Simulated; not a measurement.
**Rb2SiO6: a trial structure relaxed**

Aim: relax a trial structure of Rb2SiO6 and see where it ends.

Program: an electronic-structure code. Level of theory: DFT PBE, scalar-relativistic, plane waves, PAW. These are calculated values, not measurements.

**1. The system as given**

It takes space group Fm-3m (No. 225, cubic). Conventional cell: a = 7.980 Å, b = 7.980 Å, c = 7.980 Å, α = 90.00°, β = 90.00°, γ = 90.00°. Around Rb (site symmetry -43m) lie 12 O at 2.82 Å. Si (site symmetry m-3m) has 6 O at 1.96 Å as nearest neighbours. O (site symmetry 4mm) is surrounded by 1 Si at 1.96 Å and 4 O at 2.78 Å and 4 Rb at 2.82 Å.

As a file:

```cif
data_structure
_symmetry_space_group_name_H-M 'Fm-3m'
_symmetry_Int_Tables_number 225
_cell_length_a 7.9800
_cell_length_b 7.9800
_cell_length_c 7.9800
_cell_angle_alpha 90.000
_cell_angle_beta 90.000
_cell_angle_gamma 90.000
_cell_volume 508.16
loop_
_atom_site_label
_atom_site_type_symbol
_atom_site_symmetry_multiplicity
_atom_site_Wyckoff_symbol
_atom_site_fract_x
_atom_site_fract_y
_atom_site_fract_z
_atom_site_occupancy
Rb1 Rb 8 c 0.25000 0.75000 0.75000 1
Si1 Si 4 a 0.00000 0.00000 0.00000 1
O1 O 24 e 0.24611 0.00000 0.00000 1
```

The cell is invented: perovskite family, tilts a0a0a0, rock order on B (Fm-3m, No. 225). Its size is a rough estimate.

**2. The guess as it stands, on a coarse mesh**

File input.yaml:

```yaml
crystal:
  lattice:
    - [0.0, 3.98997955, 3.98997955]
    - [3.98997955, 0.0, 3.98997955]
    - [3.98997955, 3.98997955, 0.0]
  atoms:
    - { symbol: Rb, position: [0.25, 0.25, 0.25] }
    - { symbol: Rb, position: [0.75, 0.75, 0.75] }
    - { symbol: Si, position: [0.0, 0.0, 0.0] }
    - { symbol: O, position: [0.75388646, 0.24611354, 0.24611354] }
    - { symbol: O, position: [0.24611354, 0.75388646, 0.24611354] }
    - { symbol: O, position: [0.24611354, 0.24611354, 0.75388646] }
    - { symbol: O, position: [0.24611354, 0.75388646, 0.75388646] }
    - { symbol: O, position: [0.75388646, 0.24611354, 0.75388646] }
    - { symbol: O, position: [0.75388646, 0.75388646, 0.24611354] }
basis:
  ecutwfc: 420
kpoints:
  mp_grid: { grid: [4, 4, 4] }
hamiltonian:
  xc: pbe
scf:
  occupations: { method: gaussian, width: 0.1 }
  lower_state_search: "off"
output:
  forces: true
  stress: true
  eigenvalues: true
```

Run with:

```bash
$ dft run input.yaml --threads 1 --pin off --max-ram 2048MiB --backend cpu --events-out ev --progress --plain --runs-dir out
```

The log of the run, cut to the lines that bear on the results:

```text
[...]
SCF converged after 7 iterations
Free energy (F): -10562.870470 eV
[...]
E sigma→0 (E₀):  -10562.821254 eV
Entropy (-TS):   -0.098433 eV (-10.937 meV/atom)
Fermi energy:    3.650892 eV
[...]
--- Forces (eV/Å), atoms counted from 1 ---
  atom   1  Rb    -0.00000000     0.00000000     0.00000000
  atom   2  Rb     0.00000000    -0.00000000    -0.00000000
  atom   3  Si     0.00000000    -0.00000000     0.00000000
  atom   4  O     -2.93610007     0.00000000     0.00000000
  atom   5  O     -0.00000000    -2.93610007     0.00000000
  atom   6  O      0.00000000    -0.00000000    -2.93610007
  atom   7  O      2.93610007    -0.00000000     0.00000000
  atom   8  O      0.00000000     2.93610007    -0.00000000
[...]
--- Stress (GPa, compression-positive) ---
       -6.528670       0.000000      -0.000000
        0.000000      -6.528670       0.000000
       -0.000000       0.000000      -6.528670
  P = ⅓ Tr σ = -6.5287 GPa (-65.287 kbar)
--- Band table (eV; the first three rows and the last of 8) ---
[...]
```

Run time: 2.5 s. Hardware: 1 thread of Intel Xeon Platinum 8259CL at 2.50GHz (Skylake/Cascade Lake), shared host; peak memory 0.61 GiB.

Read-out: pressure -6.5 GPa, largest force 2.94 eV/Å, gap on this mesh none (metal). A guess like this is first relaxed loosely on the coarse mesh.

**3. A loose first relaxation**

Edit input.yaml of step 2 so:

```diff
@@ -28 +28,6 @@
   eigenvalues: true
+relax:
+  adjacent_minimum: "off"
+  f_tol: 0.04
+  max_steps: 70
+  cell: { stress_tol: 0.4 }
```

Run with:

```bash
$ dft run input.yaml --threads 1 --pin off --max-ram 2048MiB --backend cpu --events-out ev --progress --plain --runs-dir out
```

The log of the run:

```text
Warning: RAYON_NUM_THREADS=1 ignored (pool sized by the plan → 1); use --threads N
Engine: dft, x86_64-unknown-linux-gnu
Pseudopotentials: kind: paw
Pseudopotential: Rb, paw, valence charge 9, recommended cutoff 420 eV (normal), Rb.paw
Pseudopotential: Si, paw, valence charge 4, recommended cutoff 420 eV (normal), Si.paw
Pseudopotential: O, paw, valence charge 6, recommended cutoff 420 eV (normal), O.paw
Functional definition: PBE
  parameter kappa = 0.804
  parameter beta = 0.06672455060314922
  exchange = pbe_x(kappa = kappa, mu = beta*pi^2/3)
  correlation = pbe_c(beta = beta)
Crystal: 9 atoms, lattice volume = 127.040 Å³
Basis set: ecut = 420 eV, 2445 PW (Γ), exchange–correlation on 80×80×80 points (8 copies of the dense FFT grid, shifted against one another)
Bands: 38, of which v1, the nominal top of the filled ones, is band 29 counted from 1 (28 counted from 0)
Symmetry: 48 space group operations
Space group: Fm-3m (ITA 225), of the structure as read, at distance tolerance 5.0e-5 Å
k-points: 8 of 64
Non-local potential: Rb, projectors of the file, l = 0: 3, l = 1: 2, l = 2: 2
Non-local potential: Si, projectors of the file, l = 0: 2, l = 1: 2, l = 2: 2
Non-local potential: O, projectors of the file, l = 0: 2, l = 1: 2, l = 2: 1
PAW form: soft (Blöchl's): semilocal exchange-correlation on the pseudo side does not see the compensation charge
PAW one-centre angular grid: Rb, 110 points (default); XC on 64 Gauss nodes
PAW one-centre angular grid: Si, 110 points (default); XC on 64 Gauss nodes
PAW one-centre angular grid: O, 110 points (default); XC on 64 Gauss nodes
Initial density: superposition of atomic densities (neutral atoms: chi_scale 0, normalization atom), corrected by the library's trained network
Initial wavefunctions: pseudopotential atomic-orbital guess
Functional: x = pbe(κ = 0.804, μ = 0.2195149727645171), c = pbe(β = 0.06672455060314922)
SCF iter   1: F=—  HF=-10562.877339 eV  |F-HF|=—  |Δ(HF+E_count)|=         —  Δρ=4.96e-3  dr2=2.66e-2  ethr=1.77e-3  ⟨swp⟩=7.5  Hψ=1476  notcnv=0  defer=6
preconditioner: auto → Kerker (q_TF=auto, 2.394 Å⁻¹)  [metal: Δε(μ)=0.018 eV  Ē_g=13.673 eV  σ=0.100 eV  W_gap=0.10  n_scr=26 (ndim 8)  ℏωp=25.1 eV  f_vac=0.006  D(μ)=19.40/eV (n_scr^D=330)]
SCF iter   2: F=—  HF=-10562.871349 eV  |F-HF|=—  |Δ(HF+E_count)|=   5.99e-3  Δρ=1.87e-3  dr2=4.84e-3  ethr=4.58e-5  ⟨swp⟩=2.0  Hψ=426  notcnv=0  defer=9
SCF iter   3: F=—  HF=-10562.870464 eV  |F-HF|=—  |Δ(HF+E_count)|=   8.85e-4  Δρ=4.82e-4  dr2=2.76e-4  ethr=8.34e-6  ⟨swp⟩=2.0  Hψ=399  notcnv=0  defer=9
SCF iter   4: F=—  HF=-10562.870476 eV  |F-HF|=—  |Δ(HF+E_count)|=   1.18e-5  Δρ=9.47e-5  dr2=1.85e-5  ethr=4.76e-7  ⟨swp⟩=3.0  Hψ=540  notcnv=0  defer=9
SCF iter   5: F=—  HF=-10562.870468 eV  |F-HF|=—  |Δ(HF+E_count)|=   7.88e-6  Δρ=3.41e-5  dr2=2.84e-6  ethr=3.19e-8  ⟨swp⟩=2.6  Hψ=467  notcnv=0  defer=9
SCF iter   6: F=—  HF=-10562.870470 eV  |F-HF|=—  |Δ(HF+E_count)|=   2.28e-6  Δρ=1.23e-5  dr2=4.20e-7  ethr=4.89e-9  ⟨swp⟩=2.6  Hψ=493  notcnv=0  defer=9
SCF iter   7: F=-10562.870470 eV  HF=-10562.870470 eV  |F-HF|=1.35e-8  |Δ(HF+E_count)|=   1.80e-7  Δρ=3.47e-6  dr2=3.78e-8  ethr=1.72e-10  ⟨swp⟩=11.4  Hψ=1429  notcnv=0
SCF 1 converged in 7 iterations: F = -10562.870470 eV  dr2 = 3.78e-8
relax step   1: F+E_penalty+E_count = -10562.87047047 eV  Δ(F+E_penalty+E_count) = +0.000e0 eV  max|allowed force component| = 2.936e0 eV/Å  Δτ_max = 0.0000 Å  P = -6.529 GPa  Ω = 127.040 Å³  (7 SCF iters, dr2 threshold 1.00e-7 eV, accepted)
Crystal: 9 atoms, lattice volume = 146.016 Å³
Basis set: ecut = 420 eV, 2837 PW (Γ), exchange–correlation on 80×80×80 points (8 copies of the dense FFT grid, shifted against one another)
Initial density: handed on by an earlier stage of this run
Initial wavefunctions: those handed on with the density
iter 1 solved again at ethr=1.04e-3 eV; its pass at ethr=3.10e-3 eV (dr2=6.01e-1 eV) is discarded
SCF iter   1: F=—  HF=-10565.672195 eV  |F-HF|=—  |Δ(HF+E_count)|=         —  Δρ=3.07e-2  dr2=6.07e-1  ethr=1.04e-3  ⟨swp⟩=1.8  Hψ=1537  notcnv=0
preconditioner: auto → LDOS  [metal: Δε(μ)=0.009 eV  Ē_g=13.997 eV  σ=0.100 eV  W_gap=0.05  n_scr=26 (ndim 8)  ℏωp=23.4 eV  f_vac=0.051  D(μ)=9.77/eV (n_scr^D=112)  β→1.0]
SCF iter   2: F=—  HF=-10565.466402 eV  |F-HF|=—  |Δ(HF+E_count)|=   2.06e-1  Δρ=1.02e-2  dr2=7.74e-2  ethr=1.04e-3  ⟨swp⟩=3.1  Hψ=654  notcnv=0
SCF iter   3: F=—  HF=-10565.442052 eV  |F-HF|=—  |Δ(HF+E_count)|=   2.43e-2  Δρ=1.90e-3  dr2=6.14e-3  ethr=1.34e-4  ⟨swp⟩=2.0  Hψ=536  notcnv=0  defer=1
SCF iter   4: F=—  HF=-10565.441310 eV  |F-HF|=—  |Δ(HF+E_count)|=   7.43e-4  Δρ=3.39e-4  dr2=3.14e-4  ethr=1.06e-5  ⟨swp⟩=2.8  Hψ=535  notcnv=0  defer=1
SCF iter   5: F=—  HF=-10565.441274 eV  |F-HF|=—  |Δ(HF+E_count)|=   3.53e-5  Δρ=1.02e-4  dr2=1.57e-5  ethr=5.41e-7  ⟨swp⟩=2.0  Hψ=457  notcnv=0  defer=3
SCF iter   6: F=-10565.441270 eV  HF=-10565.441270 eV  |F-HF|=2.79e-8  |Δ(HF+E_count)|=   4.04e-6  Δρ=2.79e-5  dr2=7.02e-7  ethr=1.55e-9  ⟨swp⟩=12.1  Hψ=1766  notcnv=0
SCF 2 converged in 6 iterations: F = -10565.441270 eV  dr2 = 7.02e-7
relax step   2: F+E_penalty+E_count = -10565.44127019 eV  Δ(F+E_penalty+E_count) = -2.571e0 eV  max|allowed force component| = 2.747e0 eV/Å  Δτ_max = 0.1955 Å  P = -7.079 GPa  Ω = 146.016 Å³  energy of the carried Pulay correction = -6.046e-2 eV  (6 SCF iters, dr2 threshold 9.00e-7 eV, accepted)
Crystal: 9 atoms, lattice volume = 141.565 Å³
Basis set: ecut = 420 eV, 2733 PW (Γ), exchange–correlation on 80×80×80 points (8 copies of the dense FFT grid, shifted against one another)
iter 1 solved again at ethr=1.50e-3 eV; its pass at ethr=3.10e-3 eV (dr2=8.72e-1 eV) is discarded
SCF iter   1: F=—  HF=-10566.815777 eV  |F-HF|=—  |Δ(HF+E_count)|=         —  Δρ=4.37e-2  dr2=8.73e-1  ethr=1.50e-3  ⟨swp⟩=1.9  Hψ=1738  notcnv=0
preconditioner: auto → Resta (q_TF=auto, 2.351 Å⁻¹)  ε∞=3.6  [insulator: Δε(μ)=0.671 eV  Ē_g=14.705 eV  σ=0.100 eV  W_gap=1.00  n_scr=26 (ndim 8)  ℏωp=23.8 eV  f_vac=0.086  D(μ)=0.00/eV (n_scr^D=0)  ε∞_Penn≈3.6]
SCF iter   2: F=—  HF=-10566.572790 eV  |F-HF|=—  |Δ(HF+E_count)|=   2.43e-1  Δρ=2.06e-2  dr2=1.91e-1  ethr=1.50e-3  ⟨swp⟩=3.0  Hψ=591  notcnv=0
SCF iter   3: F=—  HF=-10566.516123 eV  |F-HF|=—  |Δ(HF+E_count)|=   5.67e-2  Δρ=2.43e-3  dr2=4.81e-3  ethr=3.30e-4  ⟨swp⟩=2.0  Hψ=531  notcnv=0
SCF iter   4: F=—  HF=-10566.515358 eV  |F-HF|=—  |Δ(HF+E_count)|=   7.65e-4  Δρ=6.26e-4  dr2=4.22e-4  ethr=8.29e-6  ⟨swp⟩=2.0  Hψ=475  notcnv=0
SCF iter   5: F=—  HF=-10566.515283 eV  |F-HF|=—  |Δ(HF+E_count)|=   7.44e-5  Δρ=9.74e-5  dr2=2.73e-5  ethr=7.27e-7  ⟨swp⟩=2.9  Hψ=521  notcnv=0
SCF iter   6: F=—  HF=-10566.515283 eV  |F-HF|=—  |Δ(HF+E_count)|=   1.18e-7  Δρ=2.75e-5  dr2=2.65e-6  ethr=4.71e-8  ⟨swp⟩=2.0  Hψ=504  notcnv=0
SCF iter   7: F=-10566.515284 eV  HF=-10566.515284 eV  |F-HF|=1.35e-7  |Δ(HF+E_count)|=   7.20e-7  Δρ=6.40e-6  dr2=1.02e-7  ethr=1.55e-9  ⟨swp⟩=9.9  Hψ=1424  notcnv=0
SCF 3 converged in 7 iterations: F = -10566.515284 eV  dr2 = 1.02e-7
relax step   3: F+E_penalty+E_count = -10566.51528424 eV  Δ(F+E_penalty+E_count) = -1.074e0 eV  max|allowed force component| = 2.107e0 eV/Å  Δτ_max = 0.1950 Å  P = +13.026 GPa  Ω = 141.565 Å³  energy of the carried Pulay correction = -4.704e-2 eV  (7 SCF iters, dr2 threshold 9.00e-7 eV, accepted)
[... from here on, the SCF cycles and remarks between the steps are left out ...]
relax step   4: F+E_penalty+E_count = -10567.07575057 eV  Δ(F+E_penalty+E_count) = -5.605e-1 eV  max|allowed force component| = 5.702e-1 eV/Å  Δτ_max = 0.0104 Å  P = -2.757 GPa  Ω = 162.417 Å³  energy of the carried Pulay correction = -1.064e-1 eV  (6 SCF iters, dr2 threshold 9.00e-7 eV, accepted)
relax step   5: F+E_penalty+E_count = -10567.13292059 eV  Δ(F+E_penalty+E_count) = -5.717e-2 eV  max|allowed force component| = 6.777e-2 eV/Å  Δτ_max = 0.0010 Å  P = +0.364 GPa  Ω = 157.092 Å³  energy of the carried Pulay correction = -9.205e-2 eV  (5 SCF iters, dr2 threshold 9.00e-7 eV, accepted)
relax step   6: F+E_penalty+E_count = -10567.13190301 eV  Δ(F+E_penalty+E_count) = +1.018e-3 eV  max|allowed force component| = 2.292e-3 eV/Å  Δτ_max = 0.0082 Å  P = +0.028 GPa  Ω = 158.995 Å³  energy of the carried Pulay correction = -9.723e-2 eV  (5 SCF iters, dr2 threshold 2.87e-7 eV, accepted)
relax step   7: F+E_penalty+E_count = -10567.45791344 eV  Δ(F+E_penalty+E_count) = -3.260e-1 eV  max|allowed force component| = 1.194e-2 eV/Å  Δτ_max = 0.0000 Å  P = +2.774 GPa  Ω = 158.995 Å³  stress off target by 2.77e0 GPa  SCF on the basis re-selected at this cell (its energy is not comparable with the rows above)  (6 SCF iters)
relax step   8: F+E_penalty+E_count = -10567.54889831 eV  Δ(F+E_penalty+E_count) = -9.098e-2 eV  max|allowed force component| = 2.771e-3 eV/Å  Δτ_max = 0.0325 Å  P = +1.132 GPa  Ω = 170.020 Å³  energy of the carried Pulay correction = -3.932e-2 eV  (6 SCF iters, dr2 threshold 9.00e-7 eV, accepted)
relax step   9: F+E_penalty+E_count = -10567.53547014 eV  Δ(F+E_penalty+E_count) = +1.343e-2 eV  max|allowed force component| = 2.682e-2 eV/Å  Δτ_max = 0.0256 Å  P = +0.178 GPa  Ω = 178.873 Å³  energy of the carried Pulay correction = -8.780e-2 eV  (6 SCF iters, dr2 threshold 9.00e-7 eV, accepted)
relax step  10: F+E_penalty+E_count = -10567.63277276 eV  Δ(F+E_penalty+E_count) = -9.730e-2 eV  max|allowed force component| = 3.357e-2 eV/Å  Δτ_max = 0.0000 Å  P = +0.447 GPa  Ω = 178.873 Å³  stress off target by 4.47e-1 GPa  SCF on the basis re-selected at this cell (its energy is not comparable with the rows above)  (6 SCF iters)
relax step  11: F+E_penalty+E_count = -10567.62879372 eV  Δ(F+E_penalty+E_count) = +3.979e-3 eV  max|allowed force component| = 1.808e-5 eV/Å  Δτ_max = 0.0073 Å  P = +0.079 GPa  Ω = 182.023 Å³  energy of the carried Pulay correction = -8.276e-3 eV  (5 SCF iters, dr2 threshold 5.00e-7 eV, accepted)
iter 1 solved again at ethr=4.65e-8 eV; its pass at ethr=3.10e-3 eV (dr2=2.69e-5 eV) is discarded
SCF iter   1: F=—  HF=-10567.635809 eV  |F-HF|=—  |Δ(HF+E_count)|=         —  Δρ=1.56e-4  dr2=5.18e-6  ethr=4.65e-8  ⟨swp⟩=3.9  Hψ=2422  notcnv=0
preconditioner: auto → Resta (q_TF=auto, 2.255 Å⁻¹)  ε∞=3.6  [insulator: Δε(μ)=0.704 eV  Ē_g=12.547 eV  σ=0.100 eV  W_gap=1.00  n_scr=26 (ndim 8)  ℏωp=20.2 eV  f_vac=0.192  D(μ)=0.00/eV (n_scr^D=0)  ε∞_Penn≈3.6]
SCF iter   2: F=—  HF=-10567.636797 eV  |F-HF|=—  |Δ(HF+E_count)|=   9.88e-4  Δρ=7.34e-5  dr2=1.03e-6  ethr=8.93e-9  ⟨swp⟩=2.1  Hψ=521  notcnv=0
SCF iter   3: F=—  HF=-10567.637068 eV  |F-HF|=—  |Δ(HF+E_count)|=   2.71e-4  Δρ=2.18e-5  dr2=1.15e-7  ethr=1.78e-9  ⟨swp⟩=2.4  Hψ=505  notcnv=0
SCF iter   4: F=—  HF=-10567.637091 eV  |F-HF|=—  |Δ(HF+E_count)|=   2.23e-5  Δρ=1.34e-6  dr2=7.64e-9  ethr=1.99e-10  ⟨swp⟩=2.0  Hψ=520  notcnv=0
SCF iter   5: F=-10567.637091 eV  HF=-10567.637091 eV  |F-HF|=3.22e-9  |Δ(HF+E_count)|=   6.93e-8  Δρ=3.08e-7  dr2=1.90e-10  ethr=9.93e-12  ⟨swp⟩=7.0  Hψ=1328  notcnv=0
SCF 12 converged in 5 iterations: F = -10567.637091 eV  dr2 = 1.90e-10
relax step  12: F+E_penalty+E_count = -10567.63709075 eV  Δ(F+E_penalty+E_count) = -8.297e-3 eV  max|allowed force component| = 7.053e-4 eV/Å  Δτ_max = 0.0000 Å  P = +0.096 GPa  Ω = 182.023 Å³  stress off target by 9.59e-2 GPa  SCF on the basis re-selected at this cell (its energy is not comparable with the rows above)  (5 SCF iters)
basis re-selected at this cell: Δ(F+E_penalty+E_count) = -8.297e-3 eV, ΔP = +0.017 GPa vs the last step (what re-selecting the basis moved, of the pressure what is left beyond the Pulay correction that the steps carried, after the strain that the cell walked since its last selection, with what the two solves' SCF thresholds leave and, on support functions, any second-order correction that the steps lacked; it is no measure of the basis error at this ecutwfc). This SCF's stress stands 9.59e-2 GPa from its target on what of the cell is left free (relax.cell.stress_tol is 4.00e-1 GPa) and its largest allowed force component is 7.05e-4 eV/Å (relax.f_tol is 4.00e-2 eV/Å): within both
SCF converged after 5 iterations
Free energy (F): -10567.637091 eV
Harris-Foulkes:  -10567.637091 eV  (|F-HF|=3.22e-9)
Internal energy: -10567.637091 eV  (E = F + TS)
E sigma→0 (E₀):  -10567.637091 eV
Entropy (-TS):   -0.000000 eV (-0.000 meV/atom)
Fermi energy:    0.832582 eV
--- Per-component energies (eV) ---
  E_band       = -401.954825
  E_kinetic    = 1465.573679
  E_local      = -4324.727300  (includes V_loc(G=0)·N_el)
  E_nonlocal   = 661.148528
  E_hartree    = 1479.373495
  E_xc         = -754.004833
  E_vxc        = -878.236453  (∫ρ·V_xc dr)
  E_paw        = -6692.114465  (= ΣΔE_a)
  E_vpaw       = -284.474465  (= ΣTr[D̂ρ^β])
  E_aug_tail   = 0.013917  (compensation charges beyond the density's cutoff)
  E_ewald      = -2402.900111
  E_smearing   = -0.000000  (= −TS)
  E_closure    = -0.000000  (closes the sum)
  Σ components = -10567.637091   (vs F -10567.637091, Δ=0.00e0)
--- Forces (eV/Å), atoms counted from 1 ---
  atom   1  Rb    -0.00000000    -0.00000000    -0.00000000
  atom   2  Rb     0.00000000     0.00000000     0.00000000
  atom   3  Si     0.00000000    -0.00000000    -0.00000000
  atom   4  O      0.00070526     0.00000000     0.00000000
  atom   5  O     -0.00000000     0.00070526    -0.00000000
  atom   6  O      0.00000000    -0.00000000     0.00070526
  atom   7  O     -0.00070526     0.00000000    -0.00000000
  atom   8  O      0.00000000    -0.00070526    -0.00000000
  atom   9  O     -0.00000000     0.00000000    -0.00070526
  max |Σ_I F_I| component: 7.23e-18 eV/Å
--- Stress (GPa, compression-positive) ---
        0.095878      -0.000000      -0.000000
       -0.000000       0.095878      -0.000000
       -0.000000      -0.000000       0.095878
  P = ⅓ Tr σ = 0.0959 GPa (0.959 kbar)
--- Band table (eV; the first three rows and the last of 8) ---
  k-point 0: bands = ["-23.1277", "-23.1025", "-17.7844", "-15.7806", "-15.7806", "-15.7806", "-14.8554", "-14.8554", "-7.3448", "-7.3448", "-7.3448", "-7.1883", "-7.1883", "-7.1883", "-4.4366", "-2.5557", "-2.5557", "-2.5557", "-1.8027", "-1.8027", "-1.8027", "-0.1283", "-0.1283", "0.2137", "0.2137", "0.2137", "0.4847", "0.4847", "0.4847", "1.3194", "1.3194", "1.3194", "6.9046", "9.1099", "9.1099", "9.9999", "9.9999", "9.9999"]
  k-point 1: bands = ["-23.1233", "-23.1056", "-17.7871", "-15.7895", "-15.7798", "-15.7798", "-14.8590", "-14.8590", "-7.3108", "-7.3108", "-7.2785", "-7.1967", "-7.1967", "-7.1876", "-4.3572", "-2.6124", "-2.5250", "-2.5250", "-1.8958", "-1.8179", "-1.8179", "-0.1699", "-0.1699", "0.1616", "0.1616", "0.2315", "0.2996", "0.4664", "0.4664", "1.2804", "1.2804", "1.2961", "7.4668", "9.4194", "9.4194", "9.5542", "10.3036", "10.3036"]
  k-point 2: bands = ["-23.1139", "-23.1136", "-17.7898", "-15.7984", "-15.7791", "-15.7791", "-14.8625", "-14.8625", "-7.2555", "-7.2555", "-7.2266", "-7.2266", "-7.2003", "-7.1962", "-4.2755", "-2.6688", "-2.4927", "-2.4927", "-1.9915", "-1.8335", "-1.8335", "-0.2129", "-0.2129", "0.1099", "0.1099", "0.1253", "0.2503", "0.4504", "0.4504", "1.2432", "1.2432", "1.2724", "8.4517", "8.8168", "9.9274", "9.9274", "10.3956", "10.3956"]
  k-point 7: bands = ["-23.1133", "-23.1133", "-17.7916", "-15.7905", "-15.7855", "-15.7855", "-14.8715", "-14.8581", "-7.2766", "-7.2648", "-7.2196", "-7.2196", "-7.1556", "-7.1382", "-4.2237", "-2.5716", "-2.5376", "-2.5376", "-1.9635", "-1.9635", "-1.8345", "-0.3113", "-0.1900", "0.1227", "0.1227", "0.1805", "0.2525", "0.2525", "0.4046", "1.1882", "1.2488", "1.2488", "8.9616", "9.1276", "9.1276", "10.1574", "10.1574", "10.6040"]
--- Relaxed structure (9 steps of the walk, 9 accepted, 3 SCFs on fresh bases) ---
  F+E_penalty+E_count = -10567.63709075 eV   max|allowed force component| = 7.053e-4 eV/Å   (the final SCF, on the basis selected at the relaxed cell)
  cell:  # Å, volume = 182.0227 Å³
    - [-2.3888539536457914e-33, 4.498128228566621, 4.498128228566621]
    - [4.498128228566621, -1.857820175020627e-33, 4.498128228566621]
    - [4.498128228566621, 4.498128228566621, -6.7195218683810585e-34]
  atoms:
    - { symbol: Rb, position: [0.25, 0.25, 0.25] }
    - { symbol: Rb, position: [0.75, 0.75, 0.75] }
    - { symbol: Si, position: [-2.0047728552347952e-18, -1.2076944911052699e-19, 1.6666183977253104e-18] }
    - { symbol: O, position: [0.8108539604050311, 0.1891460395949689, 0.1891460395949689] }
    - { symbol: O, position: [0.1891460395949689, 0.8108539604050311, 0.1891460395949689] }
    - { symbol: O, position: [0.18914603959496892, 0.18914603959496892, 0.8108539604050311] }
    - { symbol: O, position: [0.18914603959496878, 0.8108539604050312, 0.8108539604050313] }
    - { symbol: O, position: [0.8108539604050312, 0.18914603959496878, 0.8108539604050313] }
    - { symbol: O, position: [0.8108539604050312, 0.8108539604050312, 0.18914603959496878] }
```

Run time: 35 s. Hardware: 1 thread of Intel Xeon Platinum 8259CL at 2.50GHz (Skylake/Cascade Lake), shared host; peak memory 0.67 GiB.

Step by step:

| step | E - E(step 1) (eV/cell) | largest force component (eV/Å) | pressure (GPa) | volume (Å³) |
| --- | --- | --- | --- | --- |
| 1 | 0.0000 | 2.9361 | -6.53 | 127.04 |
| 2 | -2.5708 | 2.7467 | -7.08 | 146.02 |
| 3 | -3.6448 | 2.1070 | 13.03 | 141.56 |
| 4 | -4.2053 | 0.5702 | -2.76 | 162.42 |
| 5 | -4.2625 | 0.0678 | 0.36 | 157.09 |
| 6 | -4.2614 | 0.0023 | 0.03 | 159.00 |
| 7 | -4.5874 | 0.0119 | 2.77 | 159.00 |
| 8 | -4.6784 | 0.0028 | 1.13 | 170.02 |
| 9 | -4.6650 | 0.0268 | 0.18 | 178.87 |
| 10 | -4.7623 | 0.0336 | 0.45 | 178.87 |
| 11 | -4.7583 | 0.0000 | 0.08 | 182.02 |
| 12 | -4.7666 | 0.0007 | 0.10 | 182.02 |

Step 1 is the start. Steps 7, 10, 12 each repeat the geometry before them on a plane-wave basis chosen anew, so the energy can jump there without any move. The walk judges its steps with a correction for the finite basis (Pulay term) that this column leaves out, so accepted steps can climb here and lower ones be refused.

Lengths and angles in the start's conventional setting:

|  | before | after | change |
| --- | --- | --- | --- |
| a (Å) | 7.980 | 8.996 | +12.7 % |
| b (Å) | 7.980 | 8.996 | +12.7 % |
| c (Å) | 7.980 | 8.996 | +12.7 % |
| volume (Å³/atom) | 14.12 | 20.22 | +43.3 % |
| shortest distance (Å) | 1.964 | 1.702 | -13.4 % |
| space group (0.01 Å) | Fm-3m | Fm-3m | same |

The run keeps the 48 symmetry operations of the start, so it could not have lowered the symmetry.

[end of part 1 of 2]
